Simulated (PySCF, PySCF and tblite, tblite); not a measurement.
# C3H11ClGeSi: conformers and averaged spectra, part 2 of 4

PySCF and tblite. Atoms count from 0. The steps go on from the part before.

## 4. GFN2-xTB relaxation, conformer 5

Job settings and geometry (Å):

```
{"job": {"xc": "GFN2-xTB", "basis": "xTB", "kind": "relax"}, "charge": 0, "multiplicity": 1}
C      2.377700    -0.161400    -0.388900
C      1.141700    -0.691900     0.334100
Si    -0.431500    -0.057000    -0.415000
Ge    -2.235000    -1.063600     0.620800
C     -0.558700     1.796800    -0.188200
Cl    -2.057400     2.398200    -0.951300
H      2.338600    -0.446000    -1.463600
H      3.294600    -0.578700     0.071300
H      2.420400     0.944700    -0.304800
H      1.137900    -1.806500     0.293800
H      1.181100    -0.392600     1.408900
H     -0.468100    -0.384000    -1.849800
H     -2.213000    -0.718500     2.148700
H     -3.550400    -0.560000    -0.003200
H     -2.132500    -2.598400     0.452100
H      0.311300     2.287600    -0.665100
H     -0.563700     2.043300     0.890300
```

Output:

```text
step      E/eV     max force
  0    -549.95153    1.322
  1    -550.05517    0.743
  2    -550.11759    0.509
  3    -550.15101    0.495
  4    -550.17554    0.318
  5    -550.18931    0.324
  6    -550.20291    0.394
  7    -550.21649    0.461
  8    -550.22855    0.329
  9    -550.23554    0.249
 10    -550.23923    0.161
 11    -550.24157    0.146
 12    -550.24434    0.140
 13    -550.24711    0.135
 14    -550.24922    0.105
 15    -550.25053    0.090
 16    -550.25139    0.074
 17    -550.25220    0.101
 18    -550.25314    0.107
 19    -550.25406    0.086
 20    -550.25486    0.088
 21    -550.25560    0.090
 22    -550.25637    0.116
 23    -550.25707    0.085
 24    -550.25755    0.057
 25    -550.25789    0.059
 26    -550.25829    0.097
 27    -550.25899    0.142
 28    -550.26018    0.157
 29    -550.26172    0.124
 30    -550.26299    0.110
 31    -550.26395    0.085
 32    -550.26503    0.124
 33    -550.26610    0.124
 34    -550.26710    0.084
 35    -550.26788    0.080
 36    -550.26851    0.061
 37    -550.26906    0.068
 38    -550.26959    0.061
 39    -550.27010    0.058
 40    -550.27062    0.063
 41    -550.27118    0.075
 42    -550.27172    0.060
 43    -550.27223    0.080
 44    -550.27282    0.086
 45    -550.27359    0.076
 46    -550.27454    0.089
 47    -550.27565    0.081
 48    -550.27668    0.110
 49    -550.27746    0.083
 50    -550.27845    0.066
 51    -550.28036    0.073
 52    -550.28205    0.085
 53    -550.28352    0.103
 54    -550.28488    0.104
 55    -550.28701    0.106
 56    -550.28869    0.107
 57    -550.29031    0.145
 58    -550.29241    0.109
 59    -550.29451    0.086
 60    -550.29611    0.106
 61    -550.29714    0.097
 62    -550.29846    0.080
 63    -550.29935    0.081
 64    -550.30022    0.087
 65    -550.30104    0.078
 66    -550.30241    0.091
 67    -550.30376    0.095
 68    -550.30506    0.091
 69    -550.30595    0.066
 70    -550.30664    0.067
 71    -550.30727    0.066
 72    -550.30791    0.082
 73    -550.30849    0.053
 74    -550.30891    0.048
 75    -550.30918    0.044
 76    -550.30947    0.060
 77    -550.30969    0.045
 78    -550.30983    0.033
 79    -550.30983    0.033
 80    -550.30989    0.031
 81    -550.31004    0.023
 82    -550.31012    0.025
 83    -550.31026    0.026
 84    -550.31036    0.029
 85    -550.31048    0.032
 86    -550.31059    0.030
 87    -550.31071    0.027
 88    -550.31080    0.022
 89    -550.31087    0.020
 90    -550.31094    0.018
 91    -550.31100    0.018
 92    -550.31106    0.014
 93    -550.31109    0.011
 94    -550.31112    0.012
 95    -550.31114    0.012
 96    -550.31116    0.011
 97    -550.31119    0.011
 98    -550.31121    0.009
 99    -550.31123    0.010
100    -550.31124    0.010
101    -550.31127    0.012
102    -550.31129    0.014
103    -550.31132    0.012
104    -550.31135    0.010
105    -550.31137    0.011
106    -550.31139    0.008
107    -550.31140    0.009
108    -550.31141    0.008
109    -550.31143    0.009
110    -550.31144    0.011
111    -550.31146    0.012
112    -550.31148    0.012
113    -550.31150    0.013
114    -550.31152    0.010
115    -550.31153    0.008
116    -550.31155    0.008
117    -550.31156    0.011
118    -550.31158    0.014
119    -550.31160    0.014
120    -550.31162    0.010
121    -550.31163    0.008
122    -550.31164    0.009
123    -550.31165    0.009
124    -550.31166    0.006
125    -550.31167    0.006
126    -550.31168    0.011
127    -550.31169    0.014
128    -550.31170    0.013
129    -550.31171    0.009
130    -550.31172    0.007
131    -550.31172    0.006
132    -550.31173    0.008
133    -550.31174    0.010
134    -550.31175    0.009
135    -550.31175    0.006
136    -550.31176    0.005
137    -550.31177    0.007
138    -550.31177    0.011
139    -550.31178    0.009
140    -550.31179    0.006
141    -550.31180    0.005
142    -550.31180    0.007
143    -550.31181    0.008
144    -550.31181    0.006
145    -550.31182    0.005
146    -550.31182    0.007
147    -550.31183    0.013
148    -550.31185    0.016
149    -550.31186    0.012
150    -550.31187    0.008
151    -550.31188    0.010
152    -550.31189    0.012
153    -550.31191    0.016
154    -550.31194    0.016
155    -550.31197    0.012
156    -550.31200    0.014
157    -550.31203    0.016
158    -550.31206    0.020
159    -550.31208    0.014
160    -550.31208    0.007
161    -550.31209    0.006
162    -550.31209    0.005
163    -550.31210    0.006
164    -550.31210    0.007
165    -550.31210    0.005
166    -550.31210    0.004
```

The energy fell by 0.361 eV, and the atoms moved 0.38 Å (root mean square).

**GFN2-xTB relaxation, conformer 6**

Job settings and geometry (Å):

```
{"job": {"xc": "GFN2-xTB", "basis": "xTB", "kind": "relax"}, "charge": 0, "multiplicity": 1}
C      2.328000     0.507100     0.093100
C      1.121200    -0.188600     0.717400
Si    -0.284400    -0.354900    -0.484900
Ge    -2.028100    -1.498000     0.508700
C     -0.898300     1.331100    -1.025300
Cl    -1.395400     2.289200     0.380800
H      2.049100     1.549500    -0.202300
H      2.673900    -0.043500    -0.796900
H      3.156700     0.554700     0.828400
H      1.423000    -1.211600     1.058700
H      0.779500     0.377400     1.612600
H      0.156200    -1.106900    -1.665300
H     -3.203400    -1.648600    -0.477700
H     -1.524500    -2.909300     0.944700
H     -2.509600    -0.710000     1.765800
H     -1.767500     1.209100    -1.700200
H     -0.083500     1.865200    -1.567700
```

Output:

```text
step      E/eV     max force
  0    -549.94360    1.288
  1    -550.05112    0.746
  2    -550.11326    0.544
  3    -550.14705    0.444
  4    -550.17423    0.359
  5    -550.18888    0.347
  6    -550.20487    0.367
  7    -550.21852    0.403
  8    -550.23080    0.295
  9    -550.23786    0.255
 10    -550.24153    0.162
 11    -550.24354    0.132
 12    -550.24567    0.139
 13    -550.24785    0.143
 14    -550.24964    0.116
 15    -550.25074    0.095
 16    -550.25139    0.065
 17    -550.25196    0.079
 18    -550.25262    0.074
 19    -550.25329    0.068
 20    -550.25388    0.069
 21    -550.25441    0.087
 22    -550.25497    0.102
 23    -550.25548    0.071
 24    -550.25585    0.052
 25    -550.25613    0.046
 26    -550.25643    0.075
 27    -550.25684    0.095
 28    -550.25738    0.083
 29    -550.25792    0.062
 30    -550.25837    0.059
 31    -550.25878    0.060
 32    -550.25928    0.080
 33    -550.25988    0.084
 34    -550.26060    0.073
 35    -550.26135    0.062
 36    -550.26203    0.065
 37    -550.26265    0.072
 38    -550.26330    0.078
 39    -550.26411    0.085
 40    -550.26509    0.090
 41    -550.26612    0.081
 42    -550.26700    0.064
 43    -550.26768    0.057
 44    -550.26837    0.059
 45    -550.26928    0.076
 46    -550.27025    0.095
 47    -550.27133    0.083
 48    -550.27227    0.059
 49    -550.27325    0.057
 50    -550.27381    0.063
 51    -550.27475    0.058
 52    -550.27518    0.053
 53    -550.27558    0.060
 54    -550.27612    0.066
 55    -550.27717    0.096
 56    -550.27826    0.079
 57    -550.27924    0.098
 58    -550.28035    0.108
 59    -550.28177    0.126
 60    -550.28337    0.182
 61    -550.28287    0.277
 62    -550.28601    0.092
 63    -550.28688    0.057
 64    -550.28857    0.079
 65    -550.28949    0.108
 66    -550.29205    0.132
 67    -550.29347    0.092
 68    -550.29415    0.060
 69    -550.29457    0.068
 70    -550.29497    0.051
 71    -550.29596    0.055
 72    -550.29638    0.053
 73    -550.29689    0.059
 74    -550.29719    0.058
 75    -550.29756    0.068
 76    -550.29791    0.064
 77    -550.29820    0.044
 78    -550.29836    0.033
 79    -550.29836    0.033
 80    -550.29843    0.031
 81    -550.29858    0.028
 82    -550.29865    0.024
 83    -550.29874    0.020
 84    -550.29879    0.019
 85    -550.29886    0.020
 86    -550.29893    0.021
 87    -550.29901    0.022
 88    -550.29909    0.026
 89    -550.29918    0.032
 90    -550.29928    0.031
 91    -550.29941    0.041
 92    -550.29956    0.042
 93    -550.29971    0.043
 94    -550.29984    0.042
 95    -550.29993    0.031
 96    -550.30000    0.020
 97    -550.30005    0.017
 98    -550.30010    0.020
 99    -550.30015    0.021
100    -550.30020    0.021
101    -550.30025    0.021
102    -550.30030    0.020
103    -550.30035    0.016
104    -550.30039    0.013
105    -550.30042    0.014
106    -550.30045    0.016
107    -550.30049    0.019
108    -550.30053    0.016
109    -550.30056    0.016
110    -550.30061    0.019
111    -550.30065    0.019
112    -550.30071    0.016
113    -550.30076    0.018
114    -550.30080    0.018
115    -550.30085    0.018
116    -550.30089    0.019
117    -550.30094    0.022
118    -550.30102    0.025
119    -550.30111    0.024
120    -550.30120    0.022
121    -550.30127    0.016
122    -550.30131    0.016
123    -550.30135    0.017
124    -550.30138    0.017
125    -550.30141    0.012
126    -550.30144    0.012
127    -550.30146    0.011
128    -550.30148    0.012
129    -550.30151    0.012
130    -550.30154    0.011
131    -550.30156    0.013
132    -550.30159    0.012
133    -550.30161    0.011
134    -550.30164    0.010
135    -550.30166    0.010
136    -550.30169    0.014
137    -550.30172    0.016
138    -550.30176    0.018
139    -550.30182    0.016
140    -550.30187    0.014
141    -550.30190    0.012
142    -550.30192    0.011
143    -550.30194    0.012
144    -550.30196    0.012
145    -550.30200    0.017
146    -550.30205    0.018
147    -550.30209    0.014
148    -550.30211    0.011
149    -550.30214    0.009
150    -550.30215    0.011
151    -550.30217    0.010
152    -550.30218    0.009
153    -550.30219    0.008
154    -550.30220    0.010
155    -550.30222    0.012
156    -550.30224    0.012
157    -550.30226    0.011
158    -550.30228    0.011
159    -550.30231    0.014
160    -550.30234    0.015
161    -550.30237    0.011
162    -550.30239    0.007
163    -550.30240    0.006
164    -550.30240    0.007
165    -550.30241    0.007
166    -550.30242    0.005
167    -550.30242    0.005
168    -550.30243    0.004
```

Gain 0.359 eV; displacement 0.39 Å root mean square.

## 5. GFN2-xTB relaxation, conformer 7

Job settings and geometry (Å):

```
{"job": {"xc": "GFN2-xTB", "basis": "xTB", "kind": "relax"}, "charge": 0, "multiplicity": 1}
C     -2.257800    -0.261700    -0.296700
C     -1.038600    -0.695800     0.472300
Si     0.548400    -0.302700    -0.453700
Ge     0.756700     2.000900    -0.684700
C      2.014500    -0.960800     0.483800
Cl     1.926200    -2.734100     0.553300
H     -2.257100     0.844700    -0.449000
H     -3.173600    -0.524900     0.278600
H     -2.297500    -0.768700    -1.282700
H     -1.011600    -0.186300     1.469600
H     -1.082200    -1.798100     0.651500
H      0.486400    -0.918500    -1.789300
H     -0.440100     2.550900    -1.485100
H      0.772600     2.639400     0.729500
H      2.082900     2.322700    -1.404800
H      2.017300    -0.539600     1.516100
H      2.946800    -0.655300    -0.045100
```

Output:

```text
step      E/eV     max force
  0    -549.93949    1.183
  1    -550.04931    0.663
  2    -550.10264    0.525
  3    -550.14355    0.555
  4    -550.17268    0.348
  5    -550.18722    0.274
  6    -550.20195    0.405
  7    -550.21453    0.420
  8    -550.22486    0.243
  9    -550.23133    0.194
 10    -550.23524    0.132
 11    -550.23766    0.141
 12    -550.23981    0.138
 13    -550.24176    0.106
 14    -550.24317    0.104
 15    -550.24398    0.066
 16    -550.24445    0.067
 17    -550.24483    0.058
 18    -550.24519    0.045
 19    -550.24549    0.041
 20    -550.24576    0.049
 21    -550.24608    0.069
 22    -550.24644    0.065
 23    -550.24674    0.041
 24    -550.24691    0.026
 25    -550.24691    0.026
 26    -550.24697    0.021
 27    -550.24716    0.023
 28    -550.24722    0.024
 29    -550.24736    0.026
 30    -550.24744    0.028
 31    -550.24754    0.024
 32    -550.24763    0.022
 33    -550.24772    0.022
 34    -550.24779    0.022
 35    -550.24786    0.021
 36    -550.24795    0.030
 37    -550.24808    0.031
 38    -550.24822    0.025
 39    -550.24837    0.030
 40    -550.24850    0.028
 41    -550.24863    0.034
 42    -550.24874    0.031
 43    -550.24883    0.020
 44    -550.24890    0.020
 45    -550.24897    0.017
 46    -550.24904    0.022
 47    -550.24910    0.019
 48    -550.24915    0.016
 49    -550.24920    0.016
 50    -550.24924    0.018
 51    -550.24929    0.015
 52    -550.24932    0.014
 53    -550.24936    0.017
 54    -550.24940    0.014
 55    -550.24944    0.014
 56    -550.24948    0.016
 57    -550.24953    0.022
 58    -550.24958    0.028
 59    -550.24965    0.025
 60    -550.24972    0.021
 61    -550.24982    0.035
 62    -550.24997    0.048
 63    -550.25019    0.054
 64    -550.25046    0.057
 65    -550.25070    0.042
 66    -550.25088    0.035
 67    -550.25104    0.052
 68    -550.25121    0.058
 69    -550.25142    0.045
 70    -550.25160    0.038
 71    -550.25173    0.026
 72    -550.25186    0.033
 73    -550.25201    0.043
 74    -550.25220    0.039
 75    -550.25239    0.030
 76    -550.25253    0.026
 77    -550.25267    0.042
 78    -550.25282    0.061
 79    -550.25301    0.070
 80    -550.25324    0.047
 81    -550.25354    0.032
 82    -550.25363    0.029
 83    -550.25384    0.030
 84    -550.25399    0.033
 85    -550.25416    0.033
 86    -550.25433    0.030
 87    -550.25452    0.029
 88    -550.25470    0.030
 89    -550.25485    0.031
 90    -550.25497    0.032
 91    -550.25510    0.034
 92    -550.25526    0.038
 93    -550.25546    0.042
 94    -550.25568    0.042
 95    -550.25584    0.026
 96    -550.25596    0.027
 97    -550.25610    0.026
 98    -550.25624    0.026
 99    -550.25634    0.021
100    -550.25640    0.016
101    -550.25643    0.013
102    -550.25646    0.012
103    -550.25650    0.012
104    -550.25652    0.011
105    -550.25655    0.011
106    -550.25657    0.013
107    -550.25660    0.016
108    -550.25664    0.014
109    -550.25666    0.010
110    -550.25667    0.010
111    -550.25669    0.009
112    -550.25671    0.009
113    -550.25673    0.011
114    -550.25677    0.014
115    -550.25681    0.017
116    -550.25686    0.018
117    -550.25691    0.017
118    -550.25697    0.017
119    -550.25703    0.021
120    -550.25708    0.021
121    -550.25715    0.023
122    -550.25725    0.030
123    -550.25736    0.028
124    -550.25746    0.020
125    -550.25755    0.021
126    -550.25763    0.018
127    -550.25769    0.018
128    -550.25775    0.025
129    -550.25780    0.025
130    -550.25786    0.023
131    -550.25793    0.026
132    -550.25801    0.025
133    -550.25807    0.022
134    -550.25813    0.024
135    -550.25818    0.022
136    -550.25822    0.017
137    -550.25825    0.016
138    -550.25827    0.010
139    -550.25829    0.009
140    -550.25830    0.012
141    -550.25832    0.016
142    -550.25834    0.018
143    -550.25837    0.013
144    -550.25839    0.011
145    -550.25841    0.011
146    -550.25842    0.012
147    -550.25844    0.014
148    -550.25847    0.016
149    -550.25850    0.016
150    -550.25853    0.012
151    -550.25856    0.013
152    -550.25859    0.020
153    -550.25864    0.028
154    -550.25869    0.033
155    -550.25874    0.023
156    -550.25878    0.015
157    -550.25881    0.017
158    -550.25885    0.024
159    -550.25891    0.026
160    -550.25897    0.019
161    -550.25902    0.016
162    -550.25906    0.013
163    -550.25909    0.020
164    -550.25913    0.022
165    -550.25917    0.014
166    -550.25920    0.011
167    -550.25922    0.009
168    -550.25924    0.013
169    -550.25926    0.012
170    -550.25930    0.015
171    -550.25933    0.010
172    -550.25934    0.009
173    -550.25936    0.009
174    -550.25936    0.007
175    -550.25937    0.006
176    -550.25938    0.007
177    -550.25939    0.009
178    -550.25939    0.008
179    -550.25940    0.006
180    -550.25941    0.006
181    -550.25942    0.007
182    -550.25943    0.007
183    -550.25944    0.007
184    -550.25945    0.007
185    -550.25946    0.007
186    -550.25948    0.008
187    -550.25949    0.008
188    -550.25950    0.010
189    -550.25951    0.007
190    -550.25952    0.005
191    -550.25953    0.006
192    -550.25954    0.008
193    -550.25956    0.011
194    -550.25957    0.012
195    -550.25960    0.012
196    -550.25962    0.014
197    -550.25966    0.014
198    -550.25970    0.013
199    -550.25973    0.013
200    -550.25975    0.010
201    -550.25977    0.009
202    -550.25979    0.009
203    -550.25980    0.007
204    -550.25981    0.005
205    -550.25981    0.004
206    -550.25981    0.004
```

Gain 0.320 eV; displacement 0.34 Å root mean square.

GFN2-xTB relaxation, conformer 8:

Job settings and geometry (Å):

```
{"job": {"xc": "GFN2-xTB", "basis": "xTB", "kind": "relax"}, "charge": 0, "multiplicity": 1}
C     -1.651600    -1.076400    -0.279400
C     -1.019900    -0.534900     0.984400
Si     0.507000     0.503600     0.622100
Ge     2.116800    -0.777900    -0.417700
C      0.060000     1.944000    -0.484000
Cl    -1.183300     2.952500     0.287300
H     -0.939800    -1.696600    -0.850600
H     -2.002100    -0.231000    -0.914400
H     -2.532600    -1.702800    -0.011100
H     -1.754200     0.078100     1.554900
H     -0.709700    -1.391500     1.636400
H      1.035500     1.023300     1.884800
H      2.459400    -1.989900     0.510600
H      1.581600    -1.298100    -1.771300
H      3.381900     0.083000    -0.644400
H     -0.326700     1.567700    -1.447700
H      0.970700     2.559000    -0.669900
```

Output:

```text
step      E/eV     max force
  0    -549.93729    1.015
  1    -550.03178    0.781
  2    -550.08945    0.545
  3    -550.12874    0.508
  4    -550.16019    0.421
  5    -550.17744    0.342
  6    -550.19366    0.347
  7    -550.20474    0.316
  8    -550.21426    0.289
  9    -550.22008    0.233
 10    -550.22371    0.143
 11    -550.22601    0.166
 12    -550.22816    0.162
 13    -550.23020    0.116
 14    -550.23159    0.085
 15    -550.23224    0.058
 16    -550.23257    0.055
 17    -550.23284    0.050
 18    -550.23308    0.036
 19    -550.23308    0.036
 20    -550.23318    0.031
 21    -550.23331    0.029
 22    -550.23341    0.029
 23    -550.23356    0.028
 24    -550.23371    0.032
 25    -550.23386    0.030
 26    -550.23398    0.031
 27    -550.23409    0.035
 28    -550.23420    0.026
 29    -550.23431    0.027
 30    -550.23443    0.030
 31    -550.23455    0.041
 32    -550.23468    0.046
 33    -550.23483    0.040
 34    -550.23496    0.027
 35    -550.23505    0.027
 36    -550.23512    0.025
 37    -550.23520    0.032
 38    -550.23530    0.036
 39    -550.23538    0.030
 40    -550.23544    0.021
 41    -550.23547    0.016
 42    -550.23551    0.019
 43    -550.23555    0.023
 44    -550.23559    0.024
 45    -550.23564    0.020
 46    -550.23569    0.018
 47    -550.23576    0.021
 48    -550.23581    0.020
 49    -550.23585    0.012
 50    -550.23587    0.011
 51    -550.23590    0.017
 52    -550.23593    0.024
 53    -550.23598    0.021
 54    -550.23602    0.015
 55    -550.23606    0.016
 56    -550.23611    0.029
 57    -550.23619    0.040
 58    -550.23628    0.040
 59    -550.23636    0.025
 60    -550.23643    0.020
 61    -550.23649    0.026
 62    -550.23658    0.032
 63    -550.23670    0.035
 64    -550.23683    0.027
 65    -550.23697    0.028
 66    -550.23713    0.033
 67    -550.23734    0.044
 68    -550.23760    0.045
 69    -550.23784    0.032
 70    -550.23804    0.030
 71    -550.23822    0.038
 72    -550.23839    0.034
 73    -550.23857    0.037
 74    -550.23877    0.038
 75    -550.23898    0.045
 76    -550.23922    0.050
 77    -550.23944    0.032
 78    -550.23962    0.026
 79    -550.23968    0.027
 80    -550.23982    0.023
 81    -550.23989    0.020
 82    -550.23998    0.025
 83    -550.24005    0.025
 84    -550.24016    0.023
 85    -550.24033    0.028
 86    -550.24054    0.039
 87    -550.24073    0.038
 88    -550.24087    0.028
 89    -550.24098    0.023
 90    -550.24107    0.022
 91    -550.24119    0.027
 92    -550.24136    0.032
 93    -550.24157    0.053
 94    -550.24174    0.051
 95    -550.24204    0.046
 96    -550.24224    0.027
 97    -550.24234    0.021
 98    -550.24242    0.025
 99    -550.24252    0.027
100    -550.24262    0.024
101    -550.24272    0.021
102    -550.24279    0.020
103    -550.24285    0.026
104    -550.24292    0.026
105    -550.24300    0.021
106    -550.24306    0.016
107    -550.24312    0.021
108    -550.24319    0.025
109    -550.24328    0.028
110    -550.24339    0.025
111    -550.24349    0.025
112    -550.24356    0.023
113    -550.24364    0.020
114    -550.24372    0.023
115    -550.24379    0.021
116    -550.24384    0.017
117    -550.24389    0.017
118    -550.24395    0.024
119    -550.24406    0.035
120    -550.24423    0.040
121    -550.24444    0.037
122    -550.24463    0.043
123    -550.24477    0.038
124    -550.24489    0.028
125    -550.24499    0.033
126    -550.24509    0.026
127    -550.24516    0.024
128    -550.24522    0.015
129    -550.24526    0.015
130    -550.24529    0.012
131    -550.24531    0.013
132    -550.24533    0.012
133    -550.24535    0.009
134    -550.24536    0.012
135    -550.24538    0.011
136    -550.24539    0.007
137    -550.24540    0.005
138    -550.24540    0.005
139    -550.24541    0.007
140    -550.24542    0.008
141    -550.24543    0.009
142    -550.24544    0.010
143    -550.24546    0.012
144    -550.24548    0.012
145    -550.24550    0.010
146    -550.24552    0.009
147    -550.24554    0.012
148    -550.24557    0.015
149    -550.24559    0.017
150    -550.24561    0.017
151    -550.24564    0.013
152    -550.24567    0.012
153    -550.24568    0.011
154    -550.24570    0.007
155    -550.24570    0.007
156    -550.24571    0.006
157    -550.24571    0.007
158    -550.24572    0.005
159    -550.24572    0.005
160    -550.24573    0.006
161    -550.24573    0.005
162    -550.24573    0.004
```

Gain 0.308 eV; displacement 0.31 Å root mean square.

(Continued in part 3 of 4.)
